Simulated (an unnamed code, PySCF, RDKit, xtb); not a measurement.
# C2HGeN: from the formula to a structure, part 2 of 2

Given the formula C2HGeN and nothing else, which arrangement of the atoms is the most stable in the gas at 400 K, and what are its properties?

xtb, the unnamed code and PySCF; isolated molecules. The steps go on from the part before.

## Step 12: Density, orbitals and dipole (PBE0/def2-TZVPD)

Input file input.yaml:

```yaml
crystal:
  periodic: [false, false, false]
  atoms:
    - {symbol: C, position_ang: [-0.053175, 0.082454, -0.630705]}
    - {symbol: C, position_ang: [-0.053013, -0.995420, 0.279154]}
    - {symbol: Ge, position_ang: [-1.556235, 1.059589, -1.001164]}
    - {symbol: N, position_ang: [-0.097709, -1.881930, 1.041035]}
    - {symbol: H, position_ang: [0.896952, 0.316617, -1.115621]}
basis:
  gaussian:
    orbitals: def2-TZVPD
hamiltonian:
  xc: pbe0
output:
  forces: true
  orbitals: {seedname: orbitals}
```

The run is started by

```bash
dft run input.yaml --threads 1 --pin off --max-ram 2610MiB --events-out events.jsonl --progress --plain --runs-dir runs
```

What it wrote, cut to the lines that bear on the results:

```text
Warning: RAYON_NUM_THREADS=1 ignored (pool sized by the plan → 1); use --threads N
Functional definition: PBE0
  name "PBE0"
[...]
1004 factors; their error is unknown
[...]
mean field -60086.02783671 eV, -2208.1207952265 hartree, gradient 2.3e-5 eV, S^2 0.000000; 0 other end points of the search recorded, 0 dependent functions left out
[...]
reference -60086.02786573 eV, -2208.1207962931 hartree; 26, 26 occupied and 148, 148 virtual orbitals, 1004 factors
Total energy: -60086.02786573 eV, -2208.1207962931 hartree
Atom 0 at    -0.053175     0.082454    -0.630705 Å, force    -0.275854    -0.023516     0.103248 eV/Å
Atom 1 at    -0.053013    -0.995420     0.279154 Å, force    -0.051597    -0.673898     0.584484 eV/Å
Atom 2 at    -1.556235     1.059589    -1.001164 Å, force     0.374843    -0.262843     0.108561 eV/Å
Atom 3 at    -0.097709    -1.881930     1.041035 Å, force     0.035432     0.979665    -0.837716 eV/Å
Atom 4 at     0.896952     0.316617    -1.115621 Å, force    -0.082824    -0.019409     0.041424 eV/Å
Dipole moment:    -0.253763     0.856906    -0.646656 e Å
```

It took 7.2 s on 1 thread of Arm Neoverse V1, shared host.

## Step 13: Frequencies after a tight-binding relaxation (GFN2-xTB)

Input file start.xyz:

```xyz
5
c738
C     -0.053175     0.082454    -0.630705
C     -0.053013    -0.995420     0.279154
Ge    -1.556235     1.059589    -1.001164
N     -0.097709    -1.881930     1.041035
H      0.896952     0.316617    -1.115621
```

The run is started by

```bash
xtb start.xyz --gfn 2 --ohess tight
```

What it wrote, cut to the lines that bear on the results:

```text
* xtb version 6.7.1
[...]
          :  # basis functions                  23          :
[...]
          :  # electrons                        18          :
[...]
          :  Hamiltonian                  GFN2-xTB          :
[...]
          :  net charge                          0          :
          :  unpaired electrons                  0          :
[...]
   *** convergence criteria satisfied after 17 iterations ***
[...]
   *** GEOMETRY OPTIMIZATION CONVERGED AFTER 9 ITERATIONS ***
[...]
   *** convergence criteria satisfied after 3 iterations ***
[...]
         ::                     SUMMARY                     ::
         :::::::::::::::::::::::::::::::::::::::::::::::::::::
         :: total energy              -9.553626098654 Eh    ::
         :: gradient norm              0.000195008846 Eh/a0 ::
         :: HOMO-LUMO gap              1.801687025399 eV    ::
         ::.................................................::
         :: SCC energy                -9.717897398566 Eh    ::
         :: -> isotropic ES            0.005324598709 Eh    ::
         :: -> anisotropic ES          0.005019279487 Eh    ::
         :: -> anisotropic XC          0.014290315119 Eh    ::
         :: -> dispersion             -0.002992865633 Eh    ::
         :: repulsion energy           0.164271299912 Eh    ::
         :: add. restraining           0.000000000000 Eh    ::
         :: total charge               0.000000000000 e     ::
         :::::::::::::::::::::::::::::::::::::::::::::::::::::
[...]
         9        2.0000           -0.3664580              -9.9718 (HOMO)
        10                         -0.3002473              -8.1701 (LUMO)
[...]
     #   Z          covCN         q      C6AA      α(0)
     1   6          2.806    -0.169    32.368     9.321
     2   6          1.942     0.111    28.352     8.599
     3  32          0.952     0.275   280.046    35.788
     4   7          0.911    -0.296    27.619     7.601
     5   1          0.925     0.079     1.987     2.204
[...]
          | TOTAL ENERGY               -9.553626098653 Eh   |
          | TOTAL ENTHALPY             -9.526275444969 Eh   |
          | TOTAL FREE ENERGY          -9.560323006655 Eh   |
          | GRADIENT NORM               0.000195001451 Eh/α |
[...]
```

## Step 14: Electronic excitations (TD-PBE0/def2-SVPD)

An in-house driver calls PySCF's response routines at TD-PBE0/def2-SVPD; it has no typed input.

What it wrote:

```text
coarse grid: 25368 points
cycle   1  E = -2207.6002541844  dE = -1.728e-01  |g| = 6.253e-01  |ddm| = 3.000e+00
cycle   2  E = -2204.6081482106  dE =  2.992e+00  |g| = 2.507e+00  |ddm| = 3.146e+00
cycle   3  E = -2207.6692338439  dE = -3.061e+00  |g| = 4.246e-01  |ddm| = 2.826e+00
cycle   4  E = -2207.7109877837  dE = -4.175e-02  |g| = 1.475e-01  |ddm| = 4.896e-01
cycle   5  E = -2207.7132473229  dE = -2.260e-03  |g| = 1.285e-01  |ddm| = 3.172e-01
cycle   6  E = -2207.7185325192  dE = -5.285e-03  |g| = 1.811e-02  |ddm| = 1.520e-01
cycle   7  E = -2207.7186217614  dE = -8.924e-05  |g| = 5.784e-03  |ddm| = 2.925e-02
cycle   8  E = -2207.7186298909  dE = -8.130e-06  |g| = 2.456e-03  |ddm| = 9.180e-03
final grid: 51824 points
cycle   9  E = -2207.7186066579  dE =  5.244e-06  |g| = 4.983e-03  |ddm| = 8.161e-03
cycle  10  E = -2207.7185803519  dE =  2.631e-05  |g| = 1.117e-02  |ddm| = 1.651e-02
cycle  11  E = -2207.7186133950  dE = -3.304e-05  |g| = 8.868e-04  |ddm| = 1.135e-02
cycle  12  E = -2207.7186135825  dE = -1.875e-07  |g| = 2.584e-04  |ddm| = 9.532e-04
cycle  13  E = -2207.7186135968  dE = -1.429e-08  |g| = 1.300e-05  |ddm| = 2.470e-04
cycle  14  E = -2207.7186135968  dE = -4.138e-11  |g| = 5.566e-06  |ddm| = 2.973e-05
converged SCF energy = -2207.7186135968

Static polarisability (au): isotropic 64.386, principal 44.699 50.467 97.990

Singlet excitations
state   eV       nm        f      main configurations
  1   1.8463    671.5   0.00000   H->L 0.99
  2   3.4077    363.8   0.01284   H-1->L 0.99
  3   4.2657    290.7   0.23280   H->L+1 0.94
  4   4.4280    280.0   0.01978   H-1->L+1 0.99
  5   5.1296    241.7   0.01842   H-2->L 0.97
  6   5.4831    226.1   0.00014   H-4->L 0.98
  7   5.6167    220.7   0.02833   H-3->L 0.96
  8   5.9187    209.5   0.02709   H->L+2 0.55, H->L+3 0.18, H->L+4 0.12

Triplet excitations (Tamm-Dancoff, eV): 1.4972 2.0961 2.4254
```

The roots found:

| excited state | energy (eV) | strength |
| --- | --- | --- |
| 1 | 1.846 | 0.0000 |
| 2 | 3.408 | 0.0128 |
| 3 | 4.266 | 0.2328 |
| 4 | 4.428 | 0.0198 |
| 5 | 5.130 | 0.0184 |
| 6 | 5.483 | 0.0001 |
| 7 | 5.617 | 0.0283 |
| 8 | 5.919 | 0.0271 |

## Step 15: NMR shieldings (GIAO PBE0/pcSseg-1)

An in-house driver calls PySCF's response routines at GIAO PBE0/pcSseg-1; it has no typed input.

What it wrote:

```text
coarse grid: 25368 points
cycle   1  E = -2207.6881419443  dE = -2.102e-01  |g| = 9.877e-01  |ddm| = 2.457e+00
cycle   2  E = -2204.4925612535  dE =  3.196e+00  |g| = 2.703e+00  |ddm| = 2.814e+00
cycle   3  E = -2207.6062760870  dE = -3.114e+00  |g| = 9.057e-01  |ddm| = 2.736e+00
cycle   4  E = -2207.8109564729  dE = -2.047e-01  |g| = 2.256e-01  |ddm| = 5.954e-01
cycle   5  E = -2207.8155492059  dE = -4.593e-03  |g| = 2.806e-01  |ddm| = 5.565e-01
cycle   6  E = -2207.8380704073  dE = -2.252e-02  |g| = 1.349e-02  |ddm| = 2.383e-01
cycle   7  E = -2207.8381125996  dE = -4.219e-05  |g| = 5.278e-03  |ddm| = 2.709e-02
cycle   8  E = -2207.8381185835  dE = -5.984e-06  |g| = 1.942e-03  |ddm| = 7.829e-03
final grid: 51824 points
cycle   9  E = -2207.8381120014  dE =  2.260e-06  |g| = 3.415e-03  |ddm| = 6.285e-03
cycle  10  E = -2207.8381014029  dE =  1.060e-05  |g| = 6.995e-03  |ddm| = 1.040e-02
cycle  11  E = -2207.8381154516  dE = -1.405e-05  |g| = 2.975e-04  |ddm| = 6.875e-03
cycle  12  E = -2207.8381154725  dE = -2.085e-08  |g| = 1.255e-04  |ddm| = 3.580e-04
cycle  13  E = -2207.8381154757  dE = -3.234e-09  |g| = 3.060e-05  |ddm| = 9.513e-05
cycle  14  E = -2207.8381154760  dE = -3.079e-10  |g| = 7.171e-06  |ddm| = 3.647e-05
converged SCF energy = -2207.8381154760

GIAO shielding tensors (ppm)
atom      isotropic    diamagn.    paramagn.     s11        s22        s33       span
  0 C       45.752     261.999    -216.247   -203.694    113.270    227.679    431.373
  1 C       73.817     257.533    -183.715    -45.488    -31.284    298.224    343.712
  2 Ge    -591.517    2753.957   -3345.473  -1065.244   -447.485   -261.821    803.423
  3 N     -133.886     339.894    -473.780   -232.061   -226.042     56.446    288.507
  4 H       22.574      29.656      -7.082     15.380     26.120     26.222     10.842
```

Isotropic shieldings, averaged over atoms that the bond graph makes equivalent (absolute, not shifts):

```csv
atoms,shielding (ppm)
C1,45.8
C2,73.8
Ge3,-591.5
N4,-133.9
H5,22.57
```

## Step 16: The cation at the same geometry (PBE0/def2-TZVPD)

Input file input.yaml:

```yaml
crystal:
  periodic: [false, false, false]
  atoms:
    - symbol: C
      position_ang: [-0.053175, 0.082454, -0.630705]
    - symbol: C
      position_ang: [-0.053013, -0.995420, 0.279154]
    - symbol: Ge
      position_ang: [-1.556235, 1.059589, -1.001164]
    - symbol: N
      position_ang: [-0.097709, -1.881930, 1.041035]
    - symbol: H
      position_ang: [0.896952, 0.316617, -1.115621]
basis:
  gaussian:
    orbitals: def2-TZVPD
total_charge: 1
magnetization:
  spin_polarized: true
  initial_magnetization: 1
hamiltonian:
  xc: pbe0
```

The run is started by

```bash
dft run input.yaml --threads 1 --pin off --max-ram 2610MiB --events-out events.jsonl --progress --plain --runs-dir runs
```

What it wrote:

```text
Warning: RAYON_NUM_THREADS=1 ignored (pool sized by the plan → 1); use --threads N
[... 2 set-up lines as earlier in the session ...]
  parameter a = 0.25
  parameter kappa = 0.804
  parameter beta = 0.06672455060314922
  exchange = (1 - a)*pbe_x(kappa = kappa, mu = beta*pi^2/3) + a*exact_x
  correlation = pbe_c(beta = beta)
1004 factors; their error is unknown
mean field evaluation 1: about -60048.5871 eV, gradient 6.6e1 eV
mean field evaluation 2: about -59754.9753 eV, gradient 1.7e2 eV
mean field evaluation 4: about -60067.3887 eV, gradient 4.4e1 eV
mean field evaluation 8: about -60076.8834 eV, gradient 5.0e-1 eV
mean field evaluation 16: about -60077.1213 eV, gradient 3.8e-3 eV
mean field evaluation 32: about -60075.6890 eV, gradient 2.4e-1 eV
mean field -60077.12128867 eV, -2207.7934856232 hartree, gradient 5.4e-5 eV, S^2 0.769025; 2 other end points of the search recorded, 0 dependent functions left out
reference -60077.12131350 eV, -2207.7934865356 hartree; 26, 25 occupied and 148, 149 virtual orbitals, 1004 factors
Total energy: -60077.12131350 eV, -2207.7934865356 hartree
```

Wall time 25 s (1 thread of Arm Neoverse V1, shared host); peak memory 0.47 GiB.

Difference from the parent: 8.91 eV.

## Step 17: The anion at the same geometry (PBE0/def2-TZVPD)

Input file input.yaml:

```yaml
crystal:
  periodic: [false, false, false]
  atoms:
    - {symbol: C, position_ang: [-0.053175, 0.082454, -0.630705]}
    - {symbol: C, position_ang: [-0.053013, -0.995420, 0.279154]}
    - {symbol: Ge, position_ang: [-1.556235, 1.059589, -1.001164]}
    - {symbol: "N", position_ang: [-0.097709, -1.881930, 1.041035]}
    - {symbol: H, position_ang: [0.896952, 0.316617, -1.115621]}
basis:
  gaussian:
    orbitals: def2-TZVPD
magnetization:
  spin_polarized: true
  initial_magnetization: 1
scf:
  lower_state_search: "off"
total_charge: -1
hamiltonian:
  xc: {name: PBE0}
```

The run is started by

```bash
dft run input.yaml --threads 1 --pin off --max-ram 2610MiB --events-out events.jsonl --progress --plain --runs-dir runs
```

What it wrote, cut to the lines that bear on the results:

```text
Warning: RAYON_NUM_THREADS=1 ignored (pool sized by the plan → 1); use --threads N
[... 2 set-up lines as earlier in the session ...]
[...]
1004 factors; their error is unknown
[...]
mean field -60087.81076686 eV, -2208.1863167010 hartree, gradient 8.8e-6 eV, S^2 0.763184; 0 other end points of the search recorded, 0 dependent functions left out
reference -60087.81080295 eV, -2208.1863180276 hartree; 27, 26 occupied and 147, 148 virtual orbitals, 1004 factors
Total energy: -60087.81080295 eV, -2208.1863180276 hartree
Checks for a lower state left out: stability, starts, cluster_reference, orbital_swaps, neighbouring_geometries, increment
```

Run time: 7.5 s. Hardware: 1 thread of Arm Neoverse V1, shared host.

Parent less the species with the added electron: 1.78 eV.

## Step 18: The triplet at the same geometry (PBE0/def2-TZVPD)

Input file input.yaml:

```yaml
crystal:
  periodic: [false, false, false]
  atoms:
    - {symbol: C, position_ang: [-0.053175, 0.082454, -0.630705]}
    - {symbol: C, position_ang: [-0.053013, -0.995420, 0.279154]}
    - {symbol: Ge, position_ang: [-1.556235, 1.059589, -1.001164]}
    - {symbol: N, position_ang: [-0.097709, -1.881930, 1.041035]}
    - {symbol: H, position_ang: [0.896952, 0.316617, -1.115621]}
basis:
  gaussian: {orbitals: def2-TZVPD}
magnetization: {spin_polarized: true, initial_magnetization: 2}
hamiltonian: {xc: pbe0}
```

The run is started by

```bash
dft run input.yaml --threads 1 --pin off --max-ram 2610MiB --events-out events.jsonl --progress --plain --runs-dir runs
```

What it wrote, cut to the lines that bear on the results:

```text
Warning: RAYON_NUM_THREADS=1 ignored (pool sized by the plan → 1); use --threads N
[... 7 set-up lines as earlier in the session ...]
1004 factors; their error is unknown
mean field evaluation 1: about -60062.6215 eV, gradient 5.6e1 eV
mean field evaluation 2: about -59769.6467 eV, gradient 1.6e2 eV
mean field evaluation 4: about -60075.8255 eV, gradient 3.9e1 eV
mean field evaluation 8: about -60083.3879 eV, gradient 5.4e-1 eV
mean field evaluation 16: about -60083.6289 eV, gradient 1.5e-2 eV
mean field evaluation 32: about -60084.6445 eV, gradient 2.4e-5 eV
mean field -60084.64446048 eV, -2208.0699570880 hartree, gradient 2.1e-5 eV, S^2 2.023029; 4 other end points of the search recorded, 0 dependent functions left out
reference -60084.64449443 eV, -2208.0699583354 hartree; 27, 25 occupied and 147, 149 virtual orbitals, 1004 factors
Total energy: -60084.64449443 eV, -2208.0699583354 hartree
```

Run time: 36 s. Hardware: 1 thread of Arm Neoverse V1, shared host.

It lies 1.38 eV above the singlet.

## Step 19: Stability of the closed-shell solution (PBE0/def2-SVP)

Input file input.py:

```python
from pyscf import gto, dft

mol = gto.M(
    atom='''
C       -0.053175       0.082454      -0.630705
C       -0.053013      -0.995420       0.279154
Ge      -1.556235       1.059589      -1.001164
N       -0.097709      -1.881930       1.041035
H        0.896952       0.316617      -1.115621
''',
    max_memory=1860,
    charge=0,
    verbose=3,
    basis='def2-svp',
)

mf = dft.RKS(mol, xc='pbe0')
mf = mf.density_fit(auxbasis='def2-universal-jkfit')
mf.grids.level = 3
mf.max_cycle = 100
mf.kernel()
if not mf.converged:
    mf = mf.newton().run(mf.mo_coeff, mf.mo_occ)

etot = mf.e_tot
print('E(%s) = %.9f' % ('PBE0', etot))
mo_i, mo_e, stable_i, stable_e = mf.stability(internal=True, external=True, return_status=True)
print('stable: internal', stable_i, 'external', stable_e)
```

The run is started by

```bash
OMP_NUM_THREADS=1 python input.py
```

What it wrote:

```text
converged SCF energy = -2207.71173617467
E(PBE0) = -2207.711736175
<class 'pyscf.df.df_jk.DFRKS'> wavefunction is stable in the internal stability analysis
<class 'pyscf.df.df_jk.DFRKS'> wavefunction is stable in the real -> complex stability analysis
<class 'pyscf.df.df_jk.DFRKS'> wavefunction is stable in the RHF/RKS -> UHF/UKS stability analysis
stable: internal True external True
```

## Step 20: Results

What follows sums up all 2 parts.

| quantity | value |
| --- | --- |
| lowest structure found | N#C[CH]=[Ge], singlet, Cs |
| next finalist | [CH][C][N][Ge] ‡, singlet, 7.8 kcal/mol higher in G |
| share at equilibrium, among the finalists | 100.0 % |
| funnel | 42 starts, 30 minima at GFN2-xTB, 7 screening runs, 3 relaxed, 3 ranked |
| harmonic wavenumbers, lowest and highest (B3LYP/6-31G*) | 92 and 3136 cm⁻¹ |
| rotational constants, same geometry | 1.117, 0.07277, 0.06832 cm⁻¹ |
| dipole moment (PBE0/def2-TZVPD) | 5.30 D |
| HOMO energy (PBE0/def2-TZVPD) | -6.93 eV |
| LUMO energy (PBE0/def2-TZVPD) | -3.61 eV |
| HOMO–LUMO gap (PBE0/def2-TZVPD) | 3.33 eV |
| lowest excitation (TD-PBE0/def2-SVPD) | 1.85 eV (f = 0.000) |
| strongest of the states computed, same level | 4.27 eV (f = 0.233) |
| lowest triplet excitation, same level, Tamm-Dancoff | 1.50 eV |
| vertical ionisation energy | 8.91 eV |
| vertical electron affinity | 1.78 eV |
| vertical triplet less singlet | +1.38 eV |

In words: The search ends on `N#C[CH]=[Ge]`. The margin of 7.8 kcal/mol over the next finalist is beyond the usual error of the last level; it says nothing of structures that weren't ranked. B3LYP/6-31G*, HF/def2-TZVPP and MP2/def2-TZVPP already put its bonding pattern lowest among the structures in one piece; GFN2-xTB, HF/STO-3G and r2SCAN-D4/def2-SVP favour the singlet [CH][C][N][Ge] ‡. A large T1 diagnostic among the finalists warns that one reference determinant may not suffice. It concerns: the finalist [CH][C][N][Ge] ‡ (singlet); the finalist N=C=[C]=[Ge] (singlet). Lowest found is not proven lowest: the search is finite, and each finalist counts with one conformer.

‡ marks the bonded skeleton alone, with all bonds drawn single: no Lewis structure was assigned that passes a check against the bond lengths.
